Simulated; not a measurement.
# RbEuO2 (NaFeO2 type): one cell, several starts and searches

Task: run RbEuO2 (NaFeO2 type) at one cell with other searches of states, and compare the ends. Cell and atoms stay fixed. The cell was built by placing the elements on the sites of a structure type; the runs don't test whether it is the stable form.

Method: DFT LDA+U (U_eff = 5 eV on Eu f, around-mean-field double counting), plane waves, PAW, no spin–orbit coupling unless a run says so.

8 further runs of the same task are left out: 8 that didn't finish.

**1. The starting structure**

Symmetry: R-3m, No. 166, trigonal system. The conventional cell has a = 3.577 Å, b = 3.577 Å, c = 19.478 Å, α = 90.00°, β = 90.00°, γ = 120.00°. Rb (site symmetry -3m) is surrounded by 6 O at 2.84 Å. Eu (site symmetry -3m) has 6 O at 2.44 Å as nearest neighbours. Around O (site symmetry 3m) lie 3 Eu at 2.44 Å and 3 Rb at 2.84 Å.

Coordinates:

```cif
data_structure
_symmetry_space_group_name_H-M 'R-3m:H'
_symmetry_Int_Tables_number 166
_cell_length_a 3.5768
_cell_length_b 3.5768
_cell_length_c 19.4777
_cell_angle_alpha 90.000
_cell_angle_beta 90.000
_cell_angle_gamma 120.000
_cell_volume 215.80
loop_
_atom_site_label
_atom_site_type_symbol
_atom_site_symmetry_multiplicity
_atom_site_Wyckoff_symbol
_atom_site_fract_x
_atom_site_fract_y
_atom_site_fract_z
_atom_site_occupancy
Rb1 Rb 3 b 0.66667 0.33333 0.83333 1
Eu1 Eu 3 a 0.00000 0.00000 0.00000 1
O1 O 6 c 0.33333 0.66667 0.93337 1
```

Magnetic order typed: ferromagnetic.

The runs: random orbitals: single harmonics, first filling; from atoms, default search.

**2. Random orbitals: single harmonics, first filling**

Contents of input.yaml:

```yaml
crystal:
  lattice:
    - [1.78839633, 1.0325311, 6.49256113]
    - [-1.78839633, 1.0325311, 6.49256113]
    - [0.0, -2.06506221, 6.49256113]
  atoms:
    - { symbol: Rb, position: [0.5, 0.5, 0.5] }
    - { symbol: Eu, position: [0.0, 0.0, 0.0], spin: 6.0, spin_axis: [0.0, 0.0, 1.0] }
    - { symbol: O, position: [0.2667, 0.2667, 0.2667] }
    - { symbol: O, position: [0.7333, 0.7333, 0.7333] }
basis:
  ecutwfc: 420
  ecutrho_ratio: 4
kpoints:
  mp_grid: { grid: [6, 6, 6] }
hamiltonian:
  xc: lda
  hubbard:
    sites:
      - { site: 1, l: f, u_eff: 5.0, starting_ns: [{ occupation_matrix: s1 }] }
    double_counting: amf
    occupation_matrices:
      s1:
        spinor_matrix:
          - [[0.97, 0.0], [0.0, 0.0], [0.0, 0.0], [0.0, 0.0], [0.0, 0.0], [0.0, 0.0], [0.0, 0.0], [0.0, 0.0], [0.0, 0.0], [0.0, 0.0], [0.0, 0.0], [0.0, 0.0], [0.0, 0.0], [0.0, 0.0]]
          - [[0.0, 0.0], [0.97, 0.0], [0.0, 0.0], [0.0, 0.0], [0.0, 0.0], [0.0, 0.0], [0.0, 0.0], [0.0, 0.0], [0.0, 0.0], [0.0, 0.0], [0.0, 0.0], [0.0, 0.0], [0.0, 0.0], [0.0, 0.0]]
          - [[0.0, 0.0], [0.0, 0.0], [0.97, 0.0], [0.0, 0.0], [0.0, 0.0], [0.0, 0.0], [0.0, 0.0], [0.0, 0.0], [0.0, 0.0], [0.0, 0.0], [0.0, 0.0], [0.0, 0.0], [0.0, 0.0], [0.0, 0.0]]
          - [[0.0, 0.0], [0.0, 0.0], [0.0, 0.0], [0.97, 0.0], [0.0, 0.0], [0.0, 0.0], [0.0, 0.0], [0.0, 0.0], [0.0, 0.0], [0.0, 0.0], [0.0, 0.0], [0.0, 0.0], [0.0, 0.0], [0.0, 0.0]]
          - [[0.0, 0.0], [0.0, 0.0], [0.0, 0.0], [0.0, 0.0], [0.97, 0.0], [0.0, 0.0], [0.0, 0.0], [0.0, 0.0], [0.0, 0.0], [0.0, 0.0], [0.0, 0.0], [0.0, 0.0], [0.0, 0.0], [0.0, 0.0]]
          - [[0.0, 0.0], [0.0, 0.0], [0.0, 0.0], [0.0, 0.0], [0.0, 0.0], [0.02, 0.0], [0.0, 0.0], [0.0, 0.0], [0.0, 0.0], [0.0, 0.0], [0.0, 0.0], [0.0, 0.0], [0.0, 0.0], [0.0, 0.0]]
          - [[0.0, 0.0], [0.0, 0.0], [0.0, 0.0], [0.0, 0.0], [0.0, 0.0], [0.0, 0.0], [0.97, 0.0], [0.0, 0.0], [0.0, 0.0], [0.0, 0.0], [0.0, 0.0], [0.0, 0.0], [0.0, 0.0], [0.0, 0.0]]
          - [[0.0, 0.0], [0.0, 0.0], [0.0, 0.0], [0.0, 0.0], [0.0, 0.0], [0.0, 0.0], [0.0, 0.0], [0.02, 0.0], [0.0, 0.0], [0.0, 0.0], [0.0, 0.0], [0.0, 0.0], [0.0, 0.0], [0.0, 0.0]]
          - [[0.0, 0.0], [0.0, 0.0], [0.0, 0.0], [0.0, 0.0], [0.0, 0.0], [0.0, 0.0], [0.0, 0.0], [0.0, 0.0], [0.02, 0.0], [0.0, 0.0], [0.0, 0.0], [0.0, 0.0], [0.0, 0.0], [0.0, 0.0]]
          - [[0.0, 0.0], [0.0, 0.0], [0.0, 0.0], [0.0, 0.0], [0.0, 0.0], [0.0, 0.0], [0.0, 0.0], [0.0, 0.0], [0.0, 0.0], [0.02, 0.0], [0.0, 0.0], [0.0, 0.0], [0.0, 0.0], [0.0, 0.0]]
          - [[0.0, 0.0], [0.0, 0.0], [0.0, 0.0], [0.0, 0.0], [0.0, 0.0], [0.0, 0.0], [0.0, 0.0], [0.0, 0.0], [0.0, 0.0], [0.0, 0.0], [0.02, 0.0], [0.0, 0.0], [0.0, 0.0], [0.0, 0.0]]
          - [[0.0, 0.0], [0.0, 0.0], [0.0, 0.0], [0.0, 0.0], [0.0, 0.0], [0.0, 0.0], [0.0, 0.0], [0.0, 0.0], [0.0, 0.0], [0.0, 0.0], [0.0, 0.0], [0.02, 0.0], [0.0, 0.0], [0.0, 0.0]]
          - [[0.0, 0.0], [0.0, 0.0], [0.0, 0.0], [0.0, 0.0], [0.0, 0.0], [0.0, 0.0], [0.0, 0.0], [0.0, 0.0], [0.0, 0.0], [0.0, 0.0], [0.0, 0.0], [0.0, 0.0], [0.02, 0.0], [0.0, 0.0]]
          - [[0.0, 0.0], [0.0, 0.0], [0.0, 0.0], [0.0, 0.0], [0.0, 0.0], [0.0, 0.0], [0.0, 0.0], [0.0, 0.0], [0.0, 0.0], [0.0, 0.0], [0.0, 0.0], [0.0, 0.0], [0.0, 0.0], [0.02, 0.0]]
    ns_hold: { iters: 12 }
scf:
  occupations: { method: gaussian, width: 0.05 }
  lower_state_search: "off"
  max_iter: 150
output:
  forces: true
  stress: true
  eigenvalues: true
  populations: true
  hubbard: { sites: [{ site: 1, l: f }] }
  write_density: true
  write_potential: true
  elf: true
  volumetric_format: npy
magnetization:
  noncollinear: true
  spin_orbit: true
```

The typed matrices put 0.97 on the chosen orbitals and 0.02 on the others, and are held for 12 cycles. This run includes spin–orbit coupling.

Command:

```
$ dft run input.yaml --threads 4 --pin off --max-ram 6144MiB --backend cpu --events-out ev --progress --plain --runs-dir out
```

Output:

```text
[... 1 line left out ...]
Warning: RAYON_NUM_THREADS=4 ignored (pool sized by the plan → 4); use --threads N
basis.fft_grid_basis auto: the FFT boxes are laid along the combinations [[1, -1, 0], [0, 1, 0], [0, -1, 1]] of the cell's own vectors, 3.577, 6.813 and 3.577 Å long. The dense box has 24×48×24 points. Along the cell's own vectors, as sized, it would have 48×48×48, 4.00 times as many. Of the 6 symmetry operations that the crystal satisfies within crystal.symmetry.tolerance (time reversal apart; of a slab, those that keep its plane) the dense box along the cell's own vectors carries 6, and the one as laid loses 4 of those. basis.fft_grid_basis: typed keeps the cell's own vectors: state it where this run's energies or levels are differenced outside the engine with another run's, or held beside a run that keeps those vectors. Those combinations have planes normal to reciprocal vector 3, as the cell's own vectors have. Each planar average written beside output.write_density, output.write_potential has a row for each plane of the box: 24. The volumetric files lie along those combinations, not along the cell's own vectors: a cube or XSF file states them, and fields.json those of NumPy files.
Rb: projections on atomic orbitals take those of the free atom [Ar 3d10] 4s2 4p6 5s1, of charge +0.00 (hamiltonian.pseudopotentials.projection_atoms); the dataset's partial waves leave at most 8.4e-9 of an orbital's norm unspanned inside its sphere
Eu: projections on atomic orbitals take those of the free atom [Kr 4d10] 4f7 5s2 5p6 5d0 6s2, of charge +0.00 (hamiltonian.pseudopotentials.projection_atoms); the dataset's partial waves leave at most 9.9e-4 of an orbital's norm unspanned inside its sphere
O: projections on atomic orbitals take those of the free atom [He] 2s2 2p4, of charge +0.00 (hamiltonian.pseudopotentials.projection_atoms); the dataset's partial waves leave at most 1.5e-11 of an orbital's norm unspanned inside its sphere
band count auto-derived: 52, from the close of a first SCF at 46 (N_el = 38.0; filled up to band 38; 46 by the electrons, moments and atoms)
Engine: dft, aarch64-unknown-linux-gnu
Pseudopotentials: kind: paw_fr
Pseudopotential: Rb, paw_fr, valence charge 9, recommended cutoff 420 eV (normal), Rb.paw#standard-fr
Pseudopotential: Eu, paw_fr, valence charge 17, recommended cutoff 420 eV (normal), Eu.paw#standard-fr
Pseudopotential: O, paw_fr, valence charge 6, recommended cutoff 420 eV (normal), O.paw#standard-fr
Functional definition: SPW92
  exchange = slater_x
  correlation = pw_c
Crystal: 4 atoms, lattice volume = 71.934 Å³
Basis set: ecut = 420 eV, 1401 PW (Γ), FFT grids on a1−a2, a2, −a2+a3
Bands: 46, of which v1, the nominal top of the filled ones, is band 38 counted from 1 (37 counted from 0)
Symmetry: 6 space group operations + 6 with time reversal
Magnetic group: BNS 166.101 (UNI 1331), of the structure as read, at distance tolerance 4.2e-5 Å
k-points: 32 of 216 (time reversal used)
Projection manifold: j_resolved (fully-relativistic pseudo-atomic orbitals)
Non-local potential: Rb, projectors of the file, l = 0: 3, l = 1: 4, l = 2: 4
Non-local potential: Eu, projectors of the file, l = 0: 3, l = 1: 4, l = 2: 4, l = 3: 6
Non-local potential: O, projectors of the file, l = 0: 2, l = 1: 4, l = 2: 2
PAW form: soft (Blöchl's): semilocal exchange-correlation on the pseudo side does not see the compensation charge
PAW frozen core: Rb, regenerated for the run's functional, and the local potential with it (the file was generated under x = pbe(κ = 0.804, μ = 0.2195149727645171), c = pbe(β = 0.06672455060314922))
PAW frozen core: Eu, regenerated for the run's functional, and the local potential with it (the file was generated under x = pbe(κ = 0.804, μ = 0.2195149727645171), c = pbe(β = 0.06672455060314922))
PAW frozen core: O, regenerated for the run's functional, and the local potential with it (the file was generated under x = pbe(κ = 0.804, μ = 0.2195149727645171), c = pbe(β = 0.06672455060314922))
[... 74 lines left out ...]
SCF iter   2: F=-12864.538285 eV  HF=-12864.538285 eV  |F-HF|=1.68e-9  |Δ(HF+E_count)|=   2.06e-8  Δρ=1.90e-6  dr2=2.17e-9  dr2_m=6.35e-11  ethr=1.56e-11  |M|=3.62e-2 ∫|m|=5.65e-1 μB  |m|>n=0.0e0 m-floor=0.0e0 τ_xc=9.8e-19  ⟨swp⟩=16.3  Hψ=14132  notcnv=0
WARN: hamiltonian.hubbard: on 1 of 1 specified blocks the occupation matrix of this SCF's result fails the test of the specified filling. At site 1 (sites count from 0 in the list of atoms of the cell that this SCF solves) the least filled combination of the orbitals specified full has occupation 0.199, and the fullest combination of the orbitals specified empty has occupation 0.814; the filling counts as kept where the first is at least 0.75 and exceeds the second by more than 0.25. The state of this SCF's result may not hold the specified filling, though these bounds can also misjudge a state that does. This warning does not say which state is lower in energy, or whether the specified filling is a self-consistent state at all; see hamiltonian.hubbard.sites[].starting_ns, Limitations, and scf.initial_density.shell_occupations in the input reference
SCF 2 converged in 2 iterations: F = -12864.538285 eV  dr2 = 2.17e-9
SCF converged after 79 iterations (77 of them on 46 bands)
Magnetization: |M| = 0.0362 μB,  M = (+0.0000, +0.0000, -0.0362) μB
Absolute magnetization: 2.3092 μB (∫|m|, with the PAW one-centre terms)
  site 0: m = (+0.0000, +0.0000, -0.0001) μB, |m| = 0.0001 μB  (R = 1.17 Å)
  site 1: m = (+0.0000, +0.0000, -0.0389) μB, |m| = 0.0389 μB  (R = 1.01 Å)
  site 2: m = (-0.0000, -0.0000, +0.0011) μB, |m| = 0.0011 μB  (R = 1.01 Å)
  site 3: m = (-0.0000, -0.0000, +0.0011) μB, |m| = 0.0011 μB  (R = 1.01 Å)
Free energy (F): -12864.538285 eV
Harris-Foulkes:  -12864.538285 eV  (|F-HF|=1.68e-9)
Internal energy: -12864.538285 eV  (E = F + TS)
E sigma→0 (E₀):  -12864.538285 eV
Fermi energy:    9.430164 eV
--- Per-component energies (eV) ---
  E_band       = -80.587622
  E_kinetic    = 911.370087
  E_local      = -3271.703563  (includes V_loc(G=0)·N_el)
  E_nonlocal   = 708.980618
  E_hartree    = 1213.582398
  E_xc         = -461.190597
  E_vxc        = -539.881476  (∫ρ·V_xc dr)
  E_hubbard    = -8.182889  (on-site DFT+U / exact-exchange correction)
  E_vhub       = -16.365783  (the Hubbard potential's part of the band-sum identity)
  E_paw        = -8986.037538  (= ΣΔE_a)
  E_vpaw       = -300.158832  (= ΣTr[D̂ρ^β])
  E_aug_tail   = 0.004923  (compensation charges beyond the density's cutoff)
  E_ewald      = -2972.963229
  E_core_change = 1.601504  (= ΣΔE_core)
  E_smearing   = -0.000000  (= −TS)
  E_closure    = -0.000000  (closes the sum)
  Σ components = -12864.538285   (vs F -12864.538285, Δ=0.00e0)
DFT+U double counting: amf (around mean field; hamiltonian.hubbard.double_counting)
--- Hubbard shell moments (per corrected site; Tr N, ν in electrons; μ in μ_B) ---
  shell 0: Tr N=6.1386  μ_S=(-0.0000, +0.0000, -0.0405)  μ_L=(+0.0000, +0.0000, -0.0809)  μ=(+0.0000, +0.0000, -0.1214)  ν=1.4702 (axis n/a)
--- Specified on-site occupations, and those of the state reported ---
  electrons in the specified blocks: 5.9800 specified, 6.1386 found
  site 1 (l=f): largest change of an orbital's occupation 0.8824; electrons 5.9800 specified, 6.1386 found; spectral distance 0.0722
--- Forces (eV/Å), atoms counted from 1 ---
  atom   1  Rb     0.00000000     0.00000000    -0.00000000
  atom   2  Eu     0.00000000     0.00000000    -0.00000000
  atom   3  O      0.00000000    -0.00000000     1.74713065
  atom   4  O     -0.00000000     0.00000000    -1.74713065
  max |Σ_I F_I| component: 8.13e-19 eV/Å
--- Stress (GPa, compression-positive) ---
       -8.624903       0.000000      -0.000000
        0.000000      -8.624903       0.000000
       -0.000000       0.000000      -9.194251
  P = ⅓ Tr σ = -8.8147 GPa (-88.147 kbar)
--- Band table (eV; the first three rows and the last of 32) ---
[... 4 lines left out ...]
Occupation matrices written to <dir>
--- Löwdin populations: 4 sites ---
  site symbol       q [e]
     0     Rb      8.0961
     1     Eu     16.2767
     2      O      6.7235
     3      O      6.7235
  spilling = 0.004741 (of n_electrons = 38.000000)
--- Occupation matrices: 1 shell (run DFT+U table (all-electron-ortho-atomic); ε = 5.93e-3) ---
  Eu1 f_4F: site group D3d (-3m)
  Eu1 f_4F spinor Tr n = 6.1386  λ = 0.005 0.010 0.011 0.015 0.023 0.025 0.033 0.036 0.996 0.996 0.997 0.997 0.997 0.997  [4× x(x2-3y2) 0.21 (T2u 0.68) E1/2u(0.75) | 2× z(x2-y2) 0.33 (T1u 0.78) E1/2u(0.50) | 2× y(3x2-y2) 0.34 (T1u 0.88) E1/2u(1.00) | 6× xz2 0.15 (T2u 0.45) E1/2u(0.67)]
  specified occupation → Eu1 f_4F spinor: matrix, ‖Δ‖_F = 2.4457, Tr Δ = -0.1586, displaced = 4.1243, d_λ = 0.0722; orbital distance = 2.5374
  Tr n, λ and their labels are of the run-group-symmetrised matrices; stabiliser: 12 of 24 elements of G0×{1,Θ} (closed), max defect 3.6e-15 at τ = 1.3e-3
```

It took 3.3 min on 4 threads of Arm Neoverse V1, shared host; peak memory 1.1 GiB.

Result: a gap on the mesh of 2.45 eV, pressure -8.8 GPa, no moment over 0.05 μB in any sphere, largest force component 1.75 eV/Å, 6 symmetry operations imposed. The program reports that the typed filling wasn't kept.

How the shells are filled (orbitals counted by the eigenvalues of the occupation matrices):

| shell | channel | electrons | over 0.8 | 0.2 to 0.8 | under 0.2 |
| --- | --- | --- | --- | --- | --- |
| Eu 4f (atom 2) | both spins | 6.14 | 6 | 0 | 8 |

Axes a, b and c in the maps are those of this run's conventional cell (a, b, c = 3.577, 3.577, 19.478 Å).

Density in a lattice plane of the grid's cell (edges 3.58 and 19.48 Å, at 0.000 of the third edge), which holds Rb and Eu and O.

Values in e/Å³, 12 rows by 6 columns:
```
 0.05  0.06  0.14  0.23  0.14  0.06
 0.02  0.05  0.26  0.52  0.26  0.05
 5.33  1.28  0.14  0.05  0.14  1.28
 0.14  0.13  0.29  0.61  0.29  0.13
 0.05  0.06  0.14  0.24  0.14  0.06
 0.88  1.99  0.26  0.04  0.26  1.99
 0.05  0.06  0.14  0.24  0.14  0.06
 0.14  0.13  0.29  0.61  0.29  0.13
 5.33  1.28  0.14  0.05  0.14  1.28
 0.02  0.05  0.26  0.52  0.26  0.05
 0.05  0.06  0.14  0.23  0.14  0.06
13.83  4.32  0.29  0.10  0.29  4.32
```
Columns run along the first of these edges and rows up along the second, over one cell in 6 and 12 even steps from the bottom left corner. Atoms in the plane (fractional): Rb at (1.00, 0.50), Eu at (0.00, 0.00), O at (0.00, 0.27), O at (1.00, 0.73).

ELF in the same plane.

Ten even steps from '0' (0.00) to '9' (0.83):
```
732623
001110
006860
302620
793039
971217
101310
004540
960106
097079
960106
004540
101310
971217
793039
302620
006860
001110
732623
092029
```
Columns run along the first of these edges and rows up along the second, over one cell in 6 and 20 even steps from the bottom left corner. Atoms in the plane (fractional): Rb at (1.00, 0.50), Eu at (0.00, 0.00), O at (0.00, 0.27), O at (1.00, 0.73).

Both are smooth fields of the valence electrons: close to the nuclei they are not physical.

Maxima of ELF outside the ion cores: 0.84 in the shell around O, 0.6 Å from O.

The z part of the spin density in a lattice plane of the grid's cell (edges 3.58 and 19.48 Å, at 0.000 of the third edge), which holds Rb and Eu and O.

Ten even steps from ' ' (-0.11 e/Å³) to '@' (0.01 e/Å³):
```
%%@@@@@@@@@@
@@@@@@@@@@@@
@@@@@@@@@@@@
@@@@@@@@@@@@
@@@@@@@@@@@@
@@@@@@@@@@@@
@@@@%%@@%%@@
@@@@@@@@@@@@
@@@@@@@@@@@@
@@@@@@@@@@@@
@@@@@@@@@@@@
@@@@@@@@@@@@
@@@@%%@@%%@@
@@@@@@@@@@@@
@@@@@@@@@@@@
@@@@@@@@@@@@
@@@@@@@@@@@@
@@@@@@@@@@@@
%%@@@@@@@@@@
    %%@@%%  
```
Columns run along the first of these edges and rows up along the second, over one cell in 6 and 20 even steps from the bottom left corner. Atoms in the plane (fractional): Rb at (1.00, 0.50), Eu at (0.00, 0.00), O at (0.00, 0.27), O at (1.00, 0.73).

[end of part 1 of 2]
